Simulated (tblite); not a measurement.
**CH3ClIIn (SMILES [CH3][In]([Cl])[I]): levels of theory compared**

Aim: a comparison of 3 runs (GFN2-xTB, GFN1-xTB, IPEA1-xTB) of CH3ClIIn. 

Program for the calculation: tblite 0.8.0.

2 further runs of the same task are left out: 2 set aside as unsound or not needed.

**1. Starting point**

CH3ClIIn has 7 atoms, charge 0, and is taken as a singlet. SMILES: `[CH3][In]([Cl])[I]`. The shape comes from GFN2-xTB, which is rough for such elements, and wasn't checked as a minimum.

Bond lengths: C1–In2 2.227 Å, In2–Cl3 2.303 Å, In2–I4 2.707 Å, C1–H5 1.087 Å, C1–H6 1.087 Å, C1–H7 1.087 Å. Angles: C1–In2–Cl3 122.4°, C1–In2–I4 123.6°, Cl3–In2–I4 114.1°, In2–C1–H5 108.7°, In2–C1–H6 108.7°, In2–C1–H7 107.2°, H5–C1–H6 110.1°, H5–C1–H7 111.1°, H6–C1–H7 111.0°.

**2. A calculation of the kind “dissociation” at GFN2-xTB (run 1)**

The input, script.py:

```python
"""GFN2-xTB bond snapping energies"""
import json
import numpy as np
from tblite.interface import Calculator

symbols = ["C", "In", "Cl", "I", "H", "H", "H"]
numbers = np.array([6, 49, 17, 53, 1, 1, 1])
positions = np.array([  # bohr
    [-0.620095, 2.023216, 0.814302],
    [0.677070, -1.690360, -0.682512],
    [4.891688, -2.676117, -1.135895],
    [-2.505796, -5.425801, -2.124600],
    [-1.784865, 2.936691, -0.611137],
    [-1.716419, 1.697409, 2.521329],
    [1.058436, 3.134961, 1.218514],
])

def run(atoms, charge, uhf):
    xtb = Calculator("GFN2-xTB", numbers[atoms], positions[atoms], charge=charge, uhf=uhf)
    xtb.set("verbosity", 0)
    return xtb.singlepoint()

sp = run(list(range(len(numbers))), 0, 0)
a, b = [0, 1, 2, 3, 4, 5], [6]  # atoms on either side of the bond
channels = [[0, 1, 0, 1], [1, 0, -1, 0]]  # charge and unpaired electrons of a, then of b
print(f"whole molecule: E = {sp.get('energy'):.8f} Eh")
print("fragment a:", " ".join(symbols[i] for i in a), "  fragment b:", " ".join(symbols[i] for i in b))
de = []
for qa, na, qb, nb in channels:
    ea, eb = run(a, qa, na).get("energy"), run(b, qb, nb).get("energy")
    de.append(float(ea + eb - sp.get("energy")))
    print(f"a({qa:+d}, {na}) + b({qb:+d}, {nb}): E(a) = {ea:.6f}, E(b) = {eb:.6f} Eh, snapping energy {de[-1] * 2625.4996:.3f} kJ/mol")
out = {k: np.asarray(sp.get(k)).tolist() for k in ("energy", "gradient", "charges", "dipole", "orbital-energies", "orbital-occupations")}
out.update(symbols=symbols, positions=(positions * 0.529177210903).tolist(), snap=de)
json.dump(out, open("results.json", "w"))
```

Command:

```
$ python script.py
```

The program printed:

```text
whole molecule: E = -13.35482324 Eh
fragment a: C In Cl I H H   fragment b: H
a(+0, 1) + b(+0, 1): E(a) = -12.745299, E(b) = -0.393483 Eh, snapping energy 567.218 kJ/mol
a(+1, 0) + b(-1, 0): E(a) = -12.230407, E(b) = -0.610747 Eh, snapping energy 1348.640 kJ/mol
```

It took 0.94 s on 1 thread of Intel Xeon at 2.50GHz (Skylake/Cascade Lake), shared host; peak memory 0.069 GiB.

**3. A calculation of the kind “dissociation” at GFN1-xTB (run 2)**

The input, molecule.xyz:

```xyz
7

C     -0.328140     1.070640     0.430910
In     0.358290    -0.894500    -0.361170
Cl     2.588570    -1.416140    -0.601090
I     -1.326010    -2.871210    -1.124290
H     -0.944510     1.554030    -0.323400
H     -0.908290     0.898230     1.334230
H      0.560100     1.658950     0.644810
```

The input, xtb_job.py:

```python
"""GFN1-xTB bond snapping energies"""
import json
import numpy as np
from tblite.interface import Calculator
from tblite.interface import symbols_to_numbers

symbols = list(map(str, np.loadtxt("molecule.xyz", skiprows=2, usecols=0, dtype=str, ndmin=1)))
numbers = np.array(symbols_to_numbers(symbols))
positions = np.loadtxt("molecule.xyz", skiprows=2, usecols=(1, 2, 3), ndmin=2) / 0.52917721

def run(atoms, charge, uhf):
    xtb = Calculator("GFN1-xTB", numbers[atoms], positions[atoms], charge=charge, uhf=uhf)
    xtb.set("verbosity", 0)
    xtb.add("spin-polarization", 1.0)
    return xtb.singlepoint()

wfn = run(list(range(len(numbers))), 0, 0)
a, b = [0, 1, 2, 3, 4, 5], [6]  # atoms on either side of the bond
channels = [[0, 1, 0, 1], [1, 0, -1, 0]]  # charge and unpaired electrons of a, then of b
print(f"whole molecule: E = {wfn.get('energy'):.8f} Eh")
print("fragment a:", " ".join(symbols[i] for i in a), "  fragment b:", " ".join(symbols[i] for i in b))
de = []
for qa, na, qb, nb in channels:
    ea, eb = run(a, qa, na).get("energy"), run(b, qb, nb).get("energy")
    de.append(float(ea + eb - wfn.get("energy")))
    print(f"a({qa:+d}, {na}) + b({qb:+d}, {nb}): E(a) = {ea:.6f}, E(b) = {eb:.6f} Eh, snapping energy {de[-1] * 2625.4996:.3f} kJ/mol")
out = {k: np.asarray(wfn.get(k)).tolist() for k in ("energy", "gradient", "charges", "dipole", "orbital-energies", "orbital-occupations")}
out.update(symbols=symbols, positions=(positions * 0.529177210903).tolist(), snap=de)
json.dump(out, open("results.json", "w"))
```

Command:

```
$ python xtb_job.py
```

The program printed:

```text
whole molecule: E = -13.53969046 Eh
fragment a: C In Cl I H H   fragment b: H
a(+0, 1) + b(+0, 1): E(a) = -12.912677, E(b) = -0.437242 Eh, snapping energy 498.245 kJ/mol
a(+1, 0) + b(-1, 0): E(a) = -12.408104, E(b) = -0.567809 Eh, snapping energy 1480.197 kJ/mol
```

Run time: 0.74 s. Hardware: 1 thread of Intel Xeon at 2.50GHz (Skylake/Cascade Lake), shared host; peak memory 0.069 GiB.

**4. A calculation of the kind “dissociation” at IPEA1-xTB (run 3)**

The input, run.py:

```python
"""IPEA1-xTB bond snapping energies"""
import json
import numpy as np
from tblite.interface import Calculator

symbols = ["C", "In", "Cl", "I", "H", "H", "H"]
numbers = np.array([6, 49, 17, 53, 1, 1, 1])
positions = np.array([  # bohr
    [-0.620095, 2.023216, 0.814302],
    [0.677070, -1.690360, -0.682512],
    [4.891688, -2.676117, -1.135895],
    [-2.505796, -5.425801, -2.124600],
    [-1.784865, 2.936691, -0.611137],
    [-1.716419, 1.697409, 2.521329],
    [1.058436, 3.134961, 1.218514],
])

def run(atoms, charge, uhf):
    calculator = Calculator("IPEA1-xTB", numbers[atoms], positions[atoms], charge=charge, uhf=uhf)
    calculator.set("verbosity", 0)
    return calculator.singlepoint()

wfn = run(list(range(len(numbers))), 0, 0)
a, b = [0, 1, 2, 4, 5, 6], [3]  # atoms on either side of the bond
channels = [[0, 1, 0, 1], [1, 0, -1, 0], [-1, 0, 1, 0]]  # charge and unpaired electrons of a, then of b
print(f"whole molecule: E = {wfn.get('energy'):.8f} Eh")
print("fragment a:", " ".join(symbols[i] for i in a), "  fragment b:", " ".join(symbols[i] for i in b))
de = []
for qa, na, qb, nb in channels:
    ea, eb = run(a, qa, na).get("energy"), run(b, qb, nb).get("energy")
    de.append(float(ea + eb - wfn.get("energy")))
    print(f"a({qa:+d}, {na}) + b({qb:+d}, {nb}): E(a) = {ea:.6f}, E(b) = {eb:.6f} Eh, snapping energy {de[-1] * 27.211386:.3f} eV")
out = {k: np.asarray(wfn.get(k)).tolist() for k in ("energy", "gradient", "charges", "dipole", "orbital-energies", "orbital-occupations")}
out.update(symbols=symbols, positions=(positions * 0.529177210903).tolist(), snap=de)
json.dump(out, open("results.json", "w"))
```

Command:

```
$ python run.py
```

The program printed:

```text
whole molecule: E = -14.02277246 Eh
fragment a: C In Cl H H H   fragment b: I
a(+0, 1) + b(+0, 1): E(a) = -9.914878, E(b) = -3.885757 Eh, snapping energy 6.045 eV
a(+1, 0) + b(-1, 0): E(a) = -9.491818, E(b) = -4.043593 Eh, snapping energy 13.262 eV
a(-1, 0) + b(+1, 0): E(a) = -10.150640, E(b) = -3.227644 Eh, snapping energy 17.537 eV
```

Wall time 0.54 s (1 thread of Intel Xeon at 2.50GHz (Skylake/Cascade Lake), shared host); peak memory 0.068 GiB.

**5. The series**

| run | level | spin polarization | fragment atoms | energy (Eh) | dipole moment (D) | HOMO energy (eV) | LUMO energy (eV) | wall time |
| --- | --- | --- | --- | --- | --- | --- | --- | --- |
| 1 | GFN2-xTB | – | ((1, 2, 3, 4, 5, 6), (7)) | -13.354823 | 5.99 | -11.49 | -8.34 | 0.94 s |
| 2 | GFN1-xTB | 1 | ((1, 2, 3, 4, 5, 6), (7)) | -13.539690 | 3.90 | -11.31 | -7.26 | 0.74 s |
| 3 | IPEA1-xTB | – | ((1, 2, 3, 5, 6, 7), (4)) | -14.022772 | 4.88 | -11.70 | -7.48 | 0.54 s |

**6. Summary of results**

| quantity | value |
| --- | --- |
| run 3: total energy | -14.02277 Eh |
| run 3: dipole moment | 4.88 D |
| run 3: HOMO energy | -11.70 eV |
| run 3: LUMO energy | -7.48 eV |
| run 3: HOMO–LUMO gap | 4.23 eV |
| run 3: largest force on an atom | 1.479 eV/Å |

What this shows: The dipole moment (its size) runs from 3.90 D (GFN1-xTB) to 5.99 D (GFN2-xTB). The HOMO–LUMO gap runs from 3.15 eV (GFN2-xTB) to 4.23 eV (IPEA1-xTB). Force-field and semi-empirical energies have zeros of their own, so their totals don't compare. All runs together took 2.2 s, the longest 0.94 s.
